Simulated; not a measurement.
# CHF2GeN, SMILES N#[C][GeH]([F])[F]: energies of removing a hydrogen

With the program's Python interface.

Notebook, run cell by cell (the value of a cell's last expression is shown):

```python
import dft as az
from ase import Atoms


def single_point(molecule, charge=0, unpaired=0):
    calc = (
        molecule.calculation()
        .basis(gaussian='def2-SVPD')
        .functional('r2scan0')
    )
    if charge:
        calc = calc.charge(charge)
    if unpaired:
        calc = calc.spin('collinear', total=unpaired)
    return calc.run().report['free_energy_ev']
```

```python
def without(molecule, index):
    rest = az.Crystal.molecule()
    for i, site in enumerate(molecule.cartesian_sites):
        if i != index:
            rest = rest.atom(site.symbol, site.position_ang)
    return rest
```

```python
atoms = Atoms(['N', 'C', 'Ge', 'F', 'F', 'H'], positions=[
    (1.9697, -1.3441, 0.9562),
    (1.0255, -0.6991, 0.5196),
    (-0.4636, 0.2922, -0.1874),
    (-1.5857, -0.8071, -0.764),
    (0.1259, 1.2965, -1.5139),
    (-1.0297, 1.1975, 0.9433),
])
system = az.Crystal.molecule_from_ase(atoms)

whole = single_point(system, 0)
hydrogen = single_point(az.Crystal.molecule().atom('H', (0, 0, 0)), 0, 1)
print(f'E(molecule) = {whole:.5f} eV, E(H) = {hydrogen:.5f} eV')
for index in [5]:
    radical = single_point(without(system, index), 0, 1)
    print(f'H{index}: homolysis {96.485332 * (radical + hydrogen - whole):.1f} kJ/mol')
    anion = single_point(without(system, index), -1)
    print(f'H{index}: loss of a proton {96.485332 * (anion - whole):.1f} kJ/mol')
```

    E(molecule) = -64477.48821 eV, E(H) = -13.58464 eV
    H5: homolysis 366.6 kJ/mol
    H5: loss of a proton 1416.3 kJ/mol

The settings weren't tested for convergence. The geometry is a force-field or estimated start, not a minimum of this method, and the basis set is short of its limit. All parts are taken at fixed geometry, without zero-point energy. Run time: 35 s on 1 thread of Arm Neoverse V1, on a shared host, peak memory 0.52 GiB.
